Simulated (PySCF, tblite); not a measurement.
# C₄H₈BrN: NMR shieldings, spin-spin couplings, relativistic core levels

Aim: compute the NMR shieldings, spin-spin couplings, relativistic core levels of C₄H₈BrN (`C/C(=C\Br)CN`).

Computed with tblite 0.8.0 and PySCF 2.14.0 and routines of our own; the level stands in each step. Atoms count from 0.

## 1. The system as given

14 atoms, charge 0, multiplicity 1; geometry from: force field or distance geometry start.

## 2. Geometry optimisation with GFN2-xTB

The job: settings as JSON, then the geometry in Å.

```
{"job": {"kind": "relax", "xc": "GFN2-xTB", "basis": "xTB"}, "charge": 0, "multiplicity": 1}
C     -1.178000    -0.894500     0.502500
C     -0.379500     0.140100    -0.241500
C     -0.946000     1.282600    -0.591500
Br    -2.811100     1.473600    -0.115000
C      1.070900    -0.111200    -0.555800
N      1.835500    -0.317100     0.615600
H     -0.913800    -1.901400     0.088600
H     -0.947500    -0.777800     1.577100
H     -2.246000    -0.710900     0.286400
H     -0.426700     2.058000    -1.119300
H      1.453900     0.772600    -1.119300
H      1.077600    -0.953400    -1.276800
H      1.533900     0.241600     1.455200
H      2.876100    -0.302500     0.471700
```

Launch:

```console
OMP_NUM_THREADS=1 python heavy_run.py task.json out
```

One launch serves the whole session: the jobs run in the order shown.

Standard output:

```text
step      E/eV     max force
  0    -533.06176    2.394
  1    -533.25267    1.250
  2    -533.35724    1.267
  3    -533.47583    0.804
  4    -533.51126    0.565
  5    -533.53484    0.441
  6    -533.55362    0.453
  7    -533.56860    0.311
  8    -533.57655    0.230
  9    -533.58132    0.185
 10    -533.58538    0.193
 11    -533.59008    0.191
 12    -533.59503    0.211
 13    -533.59940    0.155
 14    -533.60312    0.162
 15    -533.60593    0.123
 16    -533.60744    0.102
 17    -533.60822    0.095
 18    -533.60890    0.085
 19    -533.60980    0.106
 20    -533.61105    0.110
 21    -533.61251    0.103
 22    -533.61398    0.100
 23    -533.61537    0.094
 24    -533.61673    0.101
 25    -533.61811    0.095
 26    -533.61938    0.087
 27    -533.62046    0.080
 28    -533.62136    0.089
 29    -533.62213    0.071
 30    -533.62275    0.068
 31    -533.62323    0.060
 32    -533.62360    0.046
 33    -533.62385    0.043
 34    -533.62401    0.092
 35    -533.62424    0.038
 36    -533.62448    0.035
 37    -533.62464    0.044
 38    -533.62476    0.033
 39    -533.62484    0.028
 40    -533.62493    0.027
 41    -533.62507    0.035
 42    -533.62524    0.046
 43    -533.62541    0.038
 44    -533.62555    0.037
 45    -533.62567    0.036
 46    -533.62578    0.029
 47    -533.62590    0.031
 48    -533.62599    0.028
 49    -533.62607    0.022
 50    -533.62614    0.023
 51    -533.62621    0.027
 52    -533.62629    0.028
 53    -533.62639    0.029
 54    -533.62653    0.028
 55    -533.62668    0.029
 56    -533.62683    0.031
 57    -533.62699    0.041
 58    -533.62717    0.042
 59    -533.62738    0.040
 60    -533.62758    0.037
 61    -533.62773    0.026
 62    -533.62784    0.031
 63    -533.62798    0.036
 64    -533.62823    0.046
 65    -533.62867    0.069
 66    -533.62926    0.081
 67    -533.62992    0.080
 68    -533.63039    0.156
 69    -533.63005    0.197
 70    -533.63229    0.112
 71    -533.63340    0.081
 72    -533.63508    0.134
 73    -533.63557    0.087
 74    -533.63657    0.094
 75    -533.63723    0.089
 76    -533.63800    0.043
 77    -533.63859    0.083
 78    -533.63903    0.052
 79    -533.63936    0.057
 80    -533.63995    0.085
 81    -533.64039    0.070
 82    -533.64092    0.056
 83    -533.64147    0.049
 84    -533.64195    0.065
 85    -533.64216    0.075
 86    -533.64239    0.050
 87    -533.64260    0.046
 88    -533.64278    0.041
 89    -533.64312    0.027
 90    -533.64321    0.022
 91    -533.64328    0.021
 92    -533.64332    0.016
 93    -533.64335    0.013
 94    -533.64338    0.013
 95    -533.64340    0.011
 96    -533.64342    0.012
 97    -533.64345    0.013
 98    -533.64347    0.013
 99    -533.64351    0.012
100    -533.64355    0.014
101    -533.64362    0.025
102    -533.64371    0.023
103    -533.64382    0.034
104    -533.64390    0.023
105    -533.64394    0.011
106    -533.64395    0.010
107    -533.64398    0.010
108    -533.64400    0.013
109    -533.64402    0.016
110    -533.64405    0.021
111    -533.64408    0.027
112    -533.64415    0.036
113    -533.64431    0.042
114    -533.64454    0.048
115    -533.64469    0.031
116    -533.64479    0.022
117    -533.64482    0.019
118    -533.64485    0.017
119    -533.64488    0.010
```

Relaxation path: (not every step is listed)

| step | energy from step 0 (eV) | largest force (eV/Å) |
| --- | --- | --- |
| 0 | 0.0000 | 2.3942 |
| 1 | -0.1909 | 1.2501 |
| 2 | -0.2955 | 1.2666 |
| 3 | -0.4141 | 0.8044 |
| 4 | -0.4495 | 0.5648 |
| 5 | -0.4731 | 0.4411 |
| 6 | -0.4919 | 0.4527 |
| 7 | -0.5068 | 0.3106 |
| 8 | -0.5148 | 0.2305 |
| 18 | -0.5471 | 0.0851 |
| 28 | -0.5596 | 0.0892 |
| 38 | -0.5630 | 0.0330 |
| 48 | -0.5642 | 0.0282 |
| 58 | -0.5654 | 0.0423 |
| 68 | -0.5686 | 0.1555 |
| 78 | -0.5773 | 0.0518 |
| 88 | -0.5810 | 0.0414 |
| 98 | -0.5817 | 0.0134 |
| 108 | -0.5822 | 0.0135 |
| 114 | -0.5828 | 0.0476 |
| 115 | -0.5829 | 0.0313 |
| 116 | -0.5830 | 0.0219 |
| 117 | -0.5831 | 0.0193 |
| 118 | -0.5831 | 0.0166 |
| 119 | -0.5831 | 0.0100 |

Distances of close pairs at the start and the end, largest changes first:

| bond | before (Å) | after (Å) | change (Å) |
| --- | --- | --- | --- |
| C4–N5 | 1.414 | 1.457 | +0.043 |
| N5–H12 | 1.053 | 1.015 | -0.038 |
| N5–H13 | 1.051 | 1.014 | -0.037 |
| C2–Br3 | 1.934 | 1.898 | -0.037 |
| C0–H6 | 1.120 | 1.090 | -0.030 |
| C0–H8 | 1.105 | 1.086 | -0.019 |
| C0–H7 | 1.105 | 1.088 | -0.017 |
| C4–H11 | 1.109 | 1.095 | -0.014 |

The final coordinates are the input of the step that follows.

## 3. Infrared spectrum with GFN2-xTB

The job: settings as JSON, then the geometry in Å.

```
{"job": {"kind": "ir", "xc": "GFN2-xTB", "basis": "xTB"}, "charge": 0, "multiplicity": 1}
C     -1.124381    -0.971928     0.455486
C     -0.431516     0.144857    -0.248879
C     -1.000984     1.278094    -0.630325
Br    -2.838095     1.683495    -0.379721
C      1.039376    -0.072578    -0.502408
N      1.723356    -0.250557     0.771692
H     -1.319097    -1.784784    -0.244327
H     -0.473727    -1.351810     1.240101
H     -2.069403    -0.650530     0.884184
H     -0.476054     2.072123    -1.136891
H      1.442907     0.756007    -1.107695
H      1.163563    -1.000801    -1.069530
H      1.657780     0.596702     1.326609
H      2.705598    -0.448762     0.619538
```

Standard output:

```text
mode    cm-1     km/mol
  1      57.1      1.79
  2     105.6      1.00
  3     156.0      0.53
  4     198.0      5.43
  5     254.2     38.85
  6     289.1      4.30
  7     315.6     21.54
  8     420.5      1.65
  9     543.4      2.73
 10     699.1      4.54
 11     769.7     18.55
 12     860.2      2.59
 13     888.1     63.92
 14     976.7     91.96
 15    1032.7      2.57
 16    1055.8     25.40
 17    1088.4     11.47
 18    1123.5      3.61
 19    1180.3     22.06
 20    1241.9     12.93
 21    1290.4     34.61
 22    1346.3     12.40
 23    1395.9     25.24
 24    1457.4      3.41
 25    1466.8      3.69
 26    1477.5      2.21
 27    1559.5     34.91
 28    1693.0     17.04
 29    2831.1     90.92
 30    2945.7     28.28
 31    3001.8     11.21
 32    3040.4      3.59
 33    3053.6     28.35
 34    3082.4     13.76
 35    3389.9      7.59
 36    3424.7     10.27
```

Which atoms move in the most intense modes:

| cm⁻¹ | km/mol | atoms |
| --- | --- | --- |
| 254 | 38.9 | H13 35 %, H12 30 % |
| 888 | 63.9 | H12 33 %, H11 20 %, H10 15 %, C4 12 % |
| 977 | 92.0 | H13 19 %, C0 13 % |
| 1290 | 34.6 | C1 31 %, H9 28 %, H10 19 % |
| 1560 | 34.9 | H12 46 %, H13 44 % |
| 2831 | 90.9 | H10 92 % |
| 2946 | 28.3 | H11 93 % |
| 3054 | 28.4 | H8 90 % |

## 4. Optimising the geometry at PBE0-D3(BJ)/def2-SVP

The job: settings as JSON, then the geometry in Å.

```
{"job": {"xc": "PBE0", "basis": "def2-SVP", "d3": "d3bj", "grid": 1, "maxiter": 30, "shake": 0.01, "kind": "geom"}, "charge": 0, "multiplicity": 1}
C     -1.103970    -0.997480     0.459670
C     -0.437190     0.140330    -0.251030
C     -1.021180     1.275770    -0.638980
Br    -2.804870     1.685750    -0.383250
C      1.036560    -0.079260    -0.512960
N      1.719450    -0.245740     0.769310
H     -1.309520    -1.786780    -0.244080
H     -0.458270    -1.346360     1.235050
H     -2.071230    -0.645120     0.903530
H     -0.478750     2.069690    -1.126870
H      1.434040     0.753090    -1.098870
H      1.169370    -0.999890    -1.062830
H      1.629500     0.606920     1.317010
H      2.688910    -0.446000     0.626540
```

Standard output:

```text
step   0  E = -2785.11494300  max force = 0.034030
step   1  E = -2785.11890270  max force = 0.004991
step   2  E = -2785.11901267  max force = 0.002863
step   3  E = -2785.11897728  max force = 0.003197
step   4  E = -2785.11908862  max force = 0.001178
step   5  E = -2785.11909859  max force = 0.001311
step   6  E = -2785.11911775  max force = 0.000217
step   7  E = -2785.11912335  max force = 0.000150
optimisation converged
```

It took 3.4 min on 1 thread of Intel Xeon at 2.50GHz, shared host; peak memory 0.56 GiB.

Step by step:

| step | energy from step 0 (eV) | largest force component (eV/Å) |
| --- | --- | --- |
| 0 | 0.0000 | 1.7499 |
| 1 | -0.1077 | 0.2566 |
| 2 | -0.1107 | 0.1472 |
| 3 | -0.1098 | 0.1644 |
| 4 | -0.1128 | 0.0606 |
| 5 | -0.1131 | 0.0674 |
| 6 | -0.1136 | 0.0112 |
| 7 | -0.1138 | 0.0077 |

Distances of close pairs at the start and the end, largest changes first:

| bond | before (Å) | after (Å) | change (Å) |
| --- | --- | --- | --- |
| C2–Br3 | 1.848 | 1.882 | +0.034 |
| C0–H7 | 1.068 | 1.100 | +0.032 |
| C0–H6 | 1.077 | 1.104 | +0.026 |
| C4–H11 | 1.081 | 1.105 | +0.025 |
| C0–H8 | 1.121 | 1.098 | -0.023 |
| C4–H10 | 1.093 | 1.109 | +0.017 |
| N5–H13 | 1.000 | 1.017 | +0.017 |
| C2–H9 | 1.078 | 1.092 | +0.014 |

The end geometry stands in the next job.

| at the end point | value |
| --- | --- |
| point group (found at 0.08 Å tolerance) | C1 |
| rotational constants (GHz, main isotopes) | 6.675, 0.906, 0.841 |
| dipole moment (D) | 2.54 |

## 5. NMR shieldings: PBE/pcJ-1 Br:dyall-v2z, spin–orbit

The job: settings as JSON, then the geometry in Å.

```
{"job": {"kind": "hnmr", "xc": "PBE", "basis": {"default": "pcJ-1", "Br": "dyall-v2z"}, "rel": "so"}, "charge": 0, "multiplicity": 1}
C     -2.455243    -0.679568     0.899347
C     -1.780738     0.459747     0.210428
C     -2.374714     1.594851    -0.175339
Br    -4.203126     1.983463     0.043991
C     -0.302868     0.301752    -0.056889
N      0.425156     0.108302     1.181841
H     -2.588130    -1.521413     0.198327
H     -1.812765    -1.034824     1.718191
H     -3.442137    -0.401621     1.291024
H     -1.832611     2.402325    -0.671836
H      0.045748     1.153740    -0.676075
H     -0.165060    -0.605230    -0.673209
H      0.429321     0.967955     1.727185
H      1.395136    -0.135838     0.999157
```

With the program's defaults for keys left out, this is: PBE/pcJ-1 Br:dyall-v2z GIAO NMR shielding, X2C with spin-orbit coupling, screened-nuclear two-electron part, Gaussian nuclei, gas phase.

Standard output:

```text
spin-free SCF
coarse grid: 52952 points
cycle   1  E = -2817.6750136398  dE =  3.324e-01  |g| = 6.219e-01  |ddm| = 3.122e+00
cycle   2  E = -2817.5195235836  dE =  1.555e-01  |g| = 9.712e-01  |ddm| = 1.410e+00
cycle   3  E = -2817.7407471312  dE = -2.212e-01  |g| = 2.299e-01  |ddm| = 1.121e+00
cycle   4  E = -2817.7490856011  dE = -8.338e-03  |g| = 1.570e-01  |ddm| = 3.475e-01
cycle   5  E = -2817.7549939322  dE = -5.908e-03  |g| = 3.527e-02  |ddm| = 1.372e-01
cycle   6  E = -2817.7552791860  dE = -2.853e-04  |g| = 1.409e-02  |ddm| = 5.012e-02
cycle   7  E = -2817.7553115418  dE = -3.236e-05  |g| = 2.103e-03  |ddm| = 1.168e-02
cycle   8  E = -2817.7553122151  dE = -6.734e-07  |g| = 1.227e-03  |ddm| = 3.226e-03
final grid: 111880 points
cycle   9  E = -2817.7554138085  dE =  9.143e-07  |g| = 2.608e-03  |ddm| = 5.067e-03
cycle  10  E = -2817.7554090132  dE =  4.795e-06  |g| = 4.978e-03  |ddm| = 8.218e-03
cycle  11  E = -2817.7554153012  dE = -6.288e-06  |g| = 3.268e-04  |ddm| = 5.755e-03
cycle  12  E = -2817.7554153070  dE = -5.793e-09  |g| = 2.578e-04  |ddm| = 3.815e-04
cycle  13  E = -2817.7554153148  dE = -7.848e-09  |g| = 4.694e-05  |ddm| = 1.825e-04
converged SCF energy = -2817.7554153148
two-component SCF
cycle   1  E = -2817.6885026556  dE = -2.818e+03  |FDS-SDF| = 2.196e+01
cycle   2  E = -2817.8336598285  dE = -1.452e-01  |FDS-SDF| = 7.941e-03
cycle   3  E = -2817.8336595367  dE =  2.919e-07  |FDS-SDF| = 2.941e-03
cycle   4  E = -2817.8336587380  dE =  7.986e-07  |FDS-SDF| = 2.685e-03
cycle   5  E = -2817.8336598359  dE = -1.098e-06  |FDS-SDF| = 1.231e-03
cycle   6  E = -2817.8336601867  dE = -3.508e-07  |FDS-SDF| = 1.134e-04
cycle   7  E = -2817.8336601896  dE = -2.833e-09  |FDS-SDF| = 5.326e-05
converged, E = -2817.8336601896

Field gradients (au) and densities at the nuclei (bohr^-3)
atom        Vxx        Vyy        Vzz        centre      nuclear mean
  0 C     -0.0080    -0.0749     0.0829        126.011        126.009
  1 C     -0.0650    -0.1744     0.2394        126.189        126.187
  2 C     -0.0282    -0.2843     0.3125        126.238        126.236
  3 Br    -3.4351    -4.2566     7.6918      40852.054      40792.121
  4 C     -0.0396    -0.1273     0.1669        126.020        126.018
  5 N      0.4727     0.6465    -1.1192        204.744        204.739
  6 H     -0.1352    -0.1464     0.2817          0.474          0.474
  7 H     -0.1370    -0.1422     0.2792          0.474          0.474
  8 H     -0.1358    -0.1484     0.2842          0.478          0.478
  9 H     -0.1304    -0.1663     0.2967          0.477          0.477
 10 H     -0.1262    -0.1375     0.2637          0.487          0.487
 11 H     -0.1294    -0.1409     0.2703          0.484          0.484
 12 H     -0.1563    -0.2214     0.3777          0.485          0.485
 13 H     -0.1586    -0.2248     0.3835          0.485          0.485
without picture change
  3 Br                           7.9498                     66306.689

Core orbital energies (eV)
atom   shell        mean    spread
  3 Br 1s       -13300.727   0.000
  3 Br 2s        -1729.968   0.000
  3 Br 3s         -236.641   0.000
  3 Br 4s          -20.028   0.000
  3 Br 2p1/2     -1557.423   0.000
  3 Br 2p3/2     -1510.409   0.079
  3 Br 3p1/2      -176.742   0.000
  3 Br 3p3/2      -169.934   0.249
  3 Br 3d3/2       -66.131   0.254
  3 Br 3d5/2       -65.072   0.342

Shielding tensors (ppm)
atom      isotropic    diamagn.    paramagn.     s11        s22        s33       span
  0 C       163.29      243.17      -79.88     147.32     163.04     179.50      32.18
  1 C        27.06      253.03     -225.97     -84.26      23.20     142.24     226.50
  2 C        69.55      249.17     -179.62     -12.22     100.14     120.74     132.96
  3 Br     2403.49     2986.81     -583.31    1876.16    2361.08    2973.24    1097.09
  4 C       124.90      243.69     -118.80     106.39     126.19     142.11      35.72
  5 N       222.79      313.90      -91.11     182.89     238.99     246.50      63.62
  6 H        30.03       27.37        2.67      26.43      27.06      36.61      10.18
  7 H        28.51       27.43        1.09      22.87      28.88      33.78      10.90
  8 H        29.10       28.74        0.36      23.46      31.11      32.72       9.25
  9 H        25.05       29.60       -4.55      19.84      25.60      29.71       9.86
 10 H        27.68       32.04       -4.36      22.68      28.12      32.23       9.55
 11 H        28.16       30.76       -2.60      24.89      27.56      32.03       7.14
 12 H        31.50       31.36        0.15      24.98      30.20      39.34      14.36
 13 H        30.74       31.29       -0.55      23.91      27.30      41.02      17.11
```

It took 3.8 min on 1 thread of Intel Xeon at 2.50GHz, shared host; peak memory 1.5 GiB.

From this job:

| quantity | value |
| --- | --- |
| energy from spin-orbit coupling | -0.0782 Eh |

## 6. Spin-spin couplings: PBE/pcJ-1 Br:dyall-v2z, spin–orbit

The job, as its differences from that of step 5:

```diff
@@ -1,2 +1,2 @@
-{"job": {"kind": "hnmr", "xc": "PBE", "basis": {"default": "pcJ-1", "Br": "dyall-v2z"}, "rel": "so"}, "charge": 0, "multiplicity": 1}
+{"job": {"kind": "hj", "xc": "PBE", "basis": {"default": "pcJ-1", "Br": "dyall-v2z"}, "rel": "so", "atoms": [3]}, "charge": 0, "multiplicity": 1}
 C     -2.455243    -0.679568     0.899347
```

Level: PBE/pcJ-1 Br:dyall-v2z indirect spin-spin coupling, X2C with spin-orbit coupling, screened-nuclear two-electron part, Gaussian nuclei, gas phase.

Standard output:

```text
spin-free SCF
coarse grid: 52952 points
cycle   1  E = -2817.6750136398  dE =  3.324e-01  |g| = 6.219e-01  |ddm| = 3.122e+00
cycle   2  E = -2817.5195235836  dE =  1.555e-01  |g| = 9.712e-01  |ddm| = 1.410e+00
cycle   3  E = -2817.7407471312  dE = -2.212e-01  |g| = 2.299e-01  |ddm| = 1.121e+00
cycle   4  E = -2817.7490856011  dE = -8.338e-03  |g| = 1.570e-01  |ddm| = 3.475e-01
cycle   5  E = -2817.7549939322  dE = -5.908e-03  |g| = 3.527e-02  |ddm| = 1.372e-01
cycle   6  E = -2817.7552791860  dE = -2.853e-04  |g| = 1.409e-02  |ddm| = 5.012e-02
cycle   7  E = -2817.7553115418  dE = -3.236e-05  |g| = 2.103e-03  |ddm| = 1.168e-02
cycle   8  E = -2817.7553122151  dE = -6.734e-07  |g| = 1.227e-03  |ddm| = 3.226e-03
final grid: 111880 points
cycle   9  E = -2817.7554138085  dE =  9.143e-07  |g| = 2.608e-03  |ddm| = 5.067e-03
cycle  10  E = -2817.7554090132  dE =  4.795e-06  |g| = 4.978e-03  |ddm| = 8.218e-03
cycle  11  E = -2817.7554153012  dE = -6.288e-06  |g| = 3.268e-04  |ddm| = 5.755e-03
cycle  12  E = -2817.7554153070  dE = -5.793e-09  |g| = 2.578e-04  |ddm| = 3.815e-04
cycle  13  E = -2817.7554153148  dE = -7.848e-09  |g| = 4.694e-05  |ddm| = 1.825e-04
converged SCF energy = -2817.7554153148
two-component SCF
cycle   1  E = -2817.6885026556  dE = -2.818e+03  |FDS-SDF| = 2.196e+01
cycle   2  E = -2817.8336598285  dE = -1.452e-01  |FDS-SDF| = 7.941e-03
cycle   3  E = -2817.8336595367  dE =  2.919e-07  |FDS-SDF| = 2.941e-03
cycle   4  E = -2817.8336587380  dE =  7.986e-07  |FDS-SDF| = 2.685e-03
cycle   5  E = -2817.8336598359  dE = -1.098e-06  |FDS-SDF| = 1.231e-03
cycle   6  E = -2817.8336601867  dE = -3.508e-07  |FDS-SDF| = 1.134e-04
cycle   7  E = -2817.8336601896  dE = -2.833e-09  |FDS-SDF| = 5.326e-05
converged, E = -2817.8336601896

Indirect spin-spin couplings
  i        j     bonds      J/Hz   K/1e19 T2/J   anisotropy/Hz
  3  79Br   0  13C    3        3.73        4.91       -18.2
  3  79Br   1  13C    2      -16.21      -21.34       -70.2
  3  79Br   2  13C    1     -175.70     -231.34       114.5
  3  79Br   4  13C    3       -1.03       -1.35        29.2
  3  79Br   5  15N    4       -0.21        0.68        -5.9
  3  79Br   6   1H    4       -1.12       -0.37        11.2
  3  79Br   7   1H    4        0.86        0.29         7.4
  3  79Br   8   1H    4       -0.34       -0.11        -5.0
  3  79Br   9   1H    2       38.93       12.89        40.6
  3  79Br  10   1H    4       -1.09       -0.36         3.0
  3  79Br  11   1H    4        2.06        0.68        12.7
  3  79Br  12   1H    5        0.53        0.17        -1.7
  3  79Br  13   1H    5        2.12        0.70         3.8
```

Wall time 2.5 min (1 thread of Intel Xeon at 2.50GHz, shared host); peak memory 1.3 GiB.

In short:

| quantity | value |
| --- | --- |
| energy from spin-orbit coupling | -0.0782 Eh |

(Part 1 of 3 ends here.)
